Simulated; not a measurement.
# Y5N: from a guess to a relaxed structure, part 2 of 3

The task: take a trial cell of Y5N to zero force and stress.

DFT PBE, scalar-relativistic, plane waves, PAW. The steps go on from the part before.

## (5) Spin check on a coarse mesh

input.yaml

```yaml
crystal:
  lattice:
    - [6.1695493676, 0.0, 0.0]
    - [-3.0847746838, 5.3429864822, 0.0]
    - [0.0, 0.0, 6.050399803]
  atoms:
    - { symbol: "Y", position: [0.5, 0.0, 0.0] }
    - { symbol: "Y", position: [0.0, 0.5, 0.0] }
    - { symbol: "Y", position: [0.5, 0.5, 0.0] }
    - { symbol: "Y", position: [0.3333333333, 0.6666666667, 0.5] }
    - { symbol: "Y", position: [0.6666666667, 0.3333333333, 0.5] }
    - { symbol: "N", position: [0.0, 0.0, 0.5], spin: 1.0 }
basis:
  ecutwfc: 420
kpoints:
  mp_grid: { grid: [3, 3, 4] }
hamiltonian:
  xc: pbe
scf:
  occupations: { method: gaussian, width: 0.1 }
  lower_state_search: "off"
output:
  forces: true
  stress: true
  eigenvalues: true
  populations: true
magnetization:
  spin_polarized: true
```

The run is started by

```sh
$ dft run input.yaml --threads 1 --pin off --max-ram 2560MiB --backend cpu --events-out ev --progress --plain --runs-dir out
```

Log:

```text
Warning: RAYON_NUM_THREADS=1 ignored (pool sized by the plan → 1); use --threads N
Engine: dft, x86_64-unknown-linux-gnu
Pseudopotentials: kind: paw
Pseudopotential: Y, paw, valence charge 11, recommended cutoff 420 eV (normal), Y.paw
Pseudopotential: N, paw, valence charge 5, recommended cutoff 420 eV (normal), N.paw
Functional definition: PBE
  parameter kappa = 0.804
  parameter beta = 0.06672455060314922
  exchange = pbe_x(kappa = kappa, mu = beta*pi^2/3)
  correlation = pbe_c(beta = beta)
Crystal: 6 atoms, lattice volume = 199.444 Å³
Basis set: ecut = 420 eV, 3891 PW (Γ), exchange–correlation on 90×90×90 points (8 copies of the dense FFT grid, shifted against one another)
Bands: 37, of which v1, the nominal top of the filled ones, is band 30 counted from 1 (29 counted from 0)
Symmetry: 24 space group operations
Space group: P6/mmm (ITA 191), of the structure as read, at distance tolerance 5.8e-5 Å
Magnetic group: BNS 191.233 (UNI 1463), of the structure as read, at distance tolerance 5.8e-5 Å
k-points: 9 of 36
Non-local potential: Y, projectors of the file, l = 0: 3, l = 1: 2, l = 2: 2, l = 3: 1
Non-local potential: N, projectors of the file, l = 0: 2, l = 1: 2, l = 2: 1
PAW form: soft (Blöchl's): semilocal exchange-correlation on the pseudo side does not see the compensation charge
PAW one-centre angular grid: Y, 590 points (default); XC on 64 Gauss nodes
PAW one-centre angular grid: N, 110 points (default); XC on 64 Gauss nodes
Initial density: superposition of atomic densities (chi_scale 0.1, normalization cell, long waves kept (reshape's long-wave potential 0.08 eV rms))
Starting moments: Σ|m| = 1 μB on 1 of 6 sites
Initial wavefunctions: pseudopotential atomic-orbital guess
Functional: x = pbe(κ = 0.804, μ = 0.2195149727645171), c = pbe(β = 0.06672455060314922)
SCF iter   1: F=—  HF=-19631.266422 eV  |F-HF|=—  |Δ(HF+E_count)|=         —  Δρ=8.22e-2 (↑8.22e-2 ↓5.27e-2)  dr2=1.21e2  dr2_m=4.89e-1  M=0.238 μB ∫|m|=0.270 μB  β_m=0.30  ethr=3.10e-3  ⟨swp⟩=6.0  Hψ=2557  notcnv=0
preconditioner: auto → Kerker (q_TF=auto, 2.233 Å⁻¹)  [metal: Δε(μ)=0.002 eV  Ē_g=2.649 eV  σ=0.100 eV  W_gap=0.01  n_scr=28 (ndim 8)  ℏωp=11.8 eV  f_vac=0.000  D(μ)=13.06/eV (n_scr^D=144)]
spin=Collinear: Kerker preconditioning applied to the charge; magnetization (m = ρ↑ − ρ↓) channel mixes plain (no charge-response kernel on spin).
SCF iter   2: F=—  HF=-19620.004511 eV  |F-HF|=—  |Δ(HF+E_count)|=    1.13e1  Δρ=2.32e-2 (↑2.32e-2 ↓2.02e-2)  dr2=6.94e0  dr2_m=3.97e-2  M=0.848 μB ∫|m|=1.027 μB  β_m=1.00  ethr=3.10e-3  ⟨swp⟩=4.3  Hψ=2148  notcnv=0  defer=7
SCF iter   3: F=—  HF=-19619.462621 eV  |F-HF|=—  |Δ(HF+E_count)|=   5.42e-1  Δρ=1.38e-2 (↑1.34e-2 ↓1.38e-2)  dr2=5.59e0  dr2_m=7.11e-3  M=0.940 μB ∫|m|=1.209 μB  β_m=1.00  ethr=3.10e-3  ⟨swp⟩=2.9  Hψ=1134  notcnv=0  defer=3
SCF iter   4: F=—  HF=-19619.067132 eV  |F-HF|=—  |Δ(HF+E_count)|=   3.95e-1  Δρ=1.82e-2 (↑1.82e-2 ↓1.37e-2)  dr2=3.05e0  dr2_m=2.00e-2  M=1.023 μB ∫|m|=1.314 μB  β_m=1.00  ethr=3.10e-3  ⟨swp⟩=2.6  Hψ=1028  notcnv=0  defer=5
SCF iter   5: F=—  HF=-19618.798143 eV  |F-HF|=—  |Δ(HF+E_count)|=   2.69e-1  Δρ=7.55e-3 (↑5.84e-3 ↓7.55e-3)  dr2=7.72e-1  dr2_m=3.23e-3  M=0.933 μB ∫|m|=1.286 μB  β_m=1.00  ethr=3.10e-3  ⟨swp⟩=3.3  Hψ=1157  notcnv=0  defer=4
SCF iter   6: F=—  HF=-19618.761021 eV  |F-HF|=—  |Δ(HF+E_count)|=   3.71e-2  Δρ=5.36e-3 (↑1.90e-3 ↓5.36e-3)  dr2=2.34e-1  dr2_m=8.19e-3  M=1.057 μB ∫|m|=1.454 μB  β_m=1.00  ethr=1.29e-3  ⟨swp⟩=1.7  Hψ=771  notcnv=0  defer=3
SCF iter   7: F=—  HF=-19618.763331 eV  |F-HF|=—  |Δ(HF+E_count)|=   2.31e-3  Δρ=4.82e-3 (↑4.82e-3 ↓9.75e-4)  dr2=8.04e-2  dr2_m=1.09e-2  M=1.192 μB ∫|m|=1.610 μB  β_m=1.00  ethr=3.90e-4  ⟨swp⟩=2.1  Hψ=899  notcnv=0  defer=3
SCF iter   8: F=—  HF=-19618.764870 eV  |F-HF|=—  |Δ(HF+E_count)|=   1.54e-3  Δρ=2.15e-3 (↑2.15e-3 ↓1.07e-3)  dr2=4.89e-3  dr2_m=4.42e-3  M=1.239 μB ∫|m|=1.703 μB  β_m=1.00  ethr=1.34e-4  ⟨swp⟩=1.9  Hψ=901  notcnv=0  defer=3
SCF iter   9: F=—  HF=-19618.769987 eV  |F-HF|=—  |Δ(HF+E_count)|=   5.12e-3  Δρ=1.27e-3 (↑9.67e-4 ↓1.27e-3)  dr2=2.42e-3  dr2_m=2.07e-3  M=1.270 μB ∫|m|=1.783 μB  β_m=1.00  ethr=8.14e-6  ⟨swp⟩=2.6  Hψ=882  notcnv=0  defer=3
SCF iter  10: F=—  HF=-19618.774131 eV  |F-HF|=—  |Δ(HF+E_count)|=   4.14e-3  Δρ=9.49e-4 (↑9.49e-4 ↓6.80e-4)  dr2=1.00e-3  dr2_m=1.15e-3  M=1.288 μB ∫|m|=1.846 μB  β_m=1.00  ethr=4.03e-6  ⟨swp⟩=2.6  Hψ=881  notcnv=0  defer=3
[... 2 lines left out ...]
spin-set hold released at iteration 11 (site moments contracting): the magnetisation degrees of freedom join the quasi-Newton model from the next iteration; the mixer history was flushed
[... 36 lines left out ...]
SCF iter  48: F=—  HF=-19618.782381 eV  |F-HF|=—  |Δ(HF+E_count)|=   3.83e-4  Δρ=1.94e-4 (↑1.24e-4 ↓1.94e-4)  dr2=1.91e-4  dr2_m=3.67e-5  M=1.782 μB ∫|m|=2.316 μB  β_m=0.25  ethr=2.04e-9  ⟨swp⟩=4.4  Hψ=1868  notcnv=0  defer=3
SCF iter  49: F=—  HF=-19618.782756 eV  |F-HF|=—  |Δ(HF+E_count)|=   3.75e-4  Δρ=1.18e-4 (↑7.84e-5 ↓1.18e-4)  dr2=7.05e-5  dr2_m=1.40e-5  M=1.718 μB ∫|m|=2.278 μB  β_m=0.16  ethr=2.04e-9  ⟨swp⟩=4.4  Hψ=1881  notcnv=0  defer=3
SCF iter  50: F=—  HF=-19618.782498 eV  |F-HF|=—  |Δ(HF+E_count)|=   2.58e-4  Δρ=1.71e-4 (↑1.12e-4 ↓1.71e-4)  dr2=1.53e-4  dr2_m=2.90e-5  M=1.766 μB ∫|m|=2.306 μB  ethr=2.04e-9  ⟨swp⟩=5.2  Hψ=3433  notcnv=0
Mixer restart at iter 50: flushing history
iteration 50: the SCF's residuals had fallen too slowly under its mixing. It goes on by minimising its free energy, and can end on another state than longer mixing would; under `scf.algorithm: density_mixing` no SCF does so, but by `scf.convergence.dm_fallback`
SCF iter  51: F=—  HF=-19618.782849 eV  |F-HF|=—  |Δ(HF+E_count)|=   3.51e-4  Δρ=9.06e-5 (↑9.06e-5 ↓6.24e-5)  dr2=3.04e-5  dr2_m=9.33e-6  M=1.677 μB ∫|m|=2.256 μB  ethr=2.04e-9  ⟨swp⟩=3.4  Hψ=4074  notcnv=0
SCF iter  52: F=—  HF=-19618.783659 eV  |F-HF|=—  |Δ(HF+E_count)|=   8.10e-4  Δρ=2.20e-4 (↑1.27e-4 ↓2.20e-4)  dr2=4.13e-4  dr2_m=3.41e-5  M=1.275 μB ∫|m|=2.070 μB  ethr=2.04e-9  ⟨swp⟩=4.6  Hψ=3186  notcnv=0
SCF iter  53: F=—  HF=-19618.802431 eV  |F-HF|=—  |Δ(HF+E_count)|=   1.88e-2  Δρ=1.38e-4 (↑1.24e-4 ↓1.38e-4)  dr2=8.76e-5  dr2_m=1.54e-5  M=-0.627 μB ∫|m|=3.359 μB  ethr=2.04e-9  ⟨swp⟩=4.9  Hψ=3570  notcnv=0
SCF iter  54: F=—  HF=-19618.802491 eV  |F-HF|=—  |Δ(HF+E_count)|=   6.00e-5  Δρ=3.48e-5 (↑3.48e-5 ↓3.08e-5)  dr2=1.42e-5  dr2_m=9.87e-7  M=-0.636 μB ∫|m|=3.379 μB  ethr=2.04e-9  ⟨swp⟩=3.0  Hψ=2782  notcnv=0
SCF iter  55: F=—  HF=-19618.802491 eV  |F-HF|=—  |Δ(HF+E_count)|=   8.43e-8  Δρ=1.29e-5 (↑1.16e-5 ↓1.29e-5)  dr2=1.43e-6  dr2_m=1.71e-7  M=-0.636 μB ∫|m|=3.381 μB  ethr=2.04e-9  ⟨swp⟩=1.7  Hψ=2118  notcnv=0
SCF iter  56: F=—  HF=-19618.802492 eV  |F-HF|=—  |Δ(HF+E_count)|=   4.74e-7  Δρ=4.71e-6 (↑2.85e-6 ↓4.71e-6)  dr2=5.94e-8  dr2_m=2.16e-8  M=-0.637 μB ∫|m|=3.384 μB  ethr=1.67e-10  ⟨swp⟩=3.1  Hψ=2468  notcnv=0
```

It took 4.8 min on 1 thread of AMD EPYC (Zen 3), shared host.

Time ran out before the run ended; nothing from it is used below.

[end of part 2 of 3]
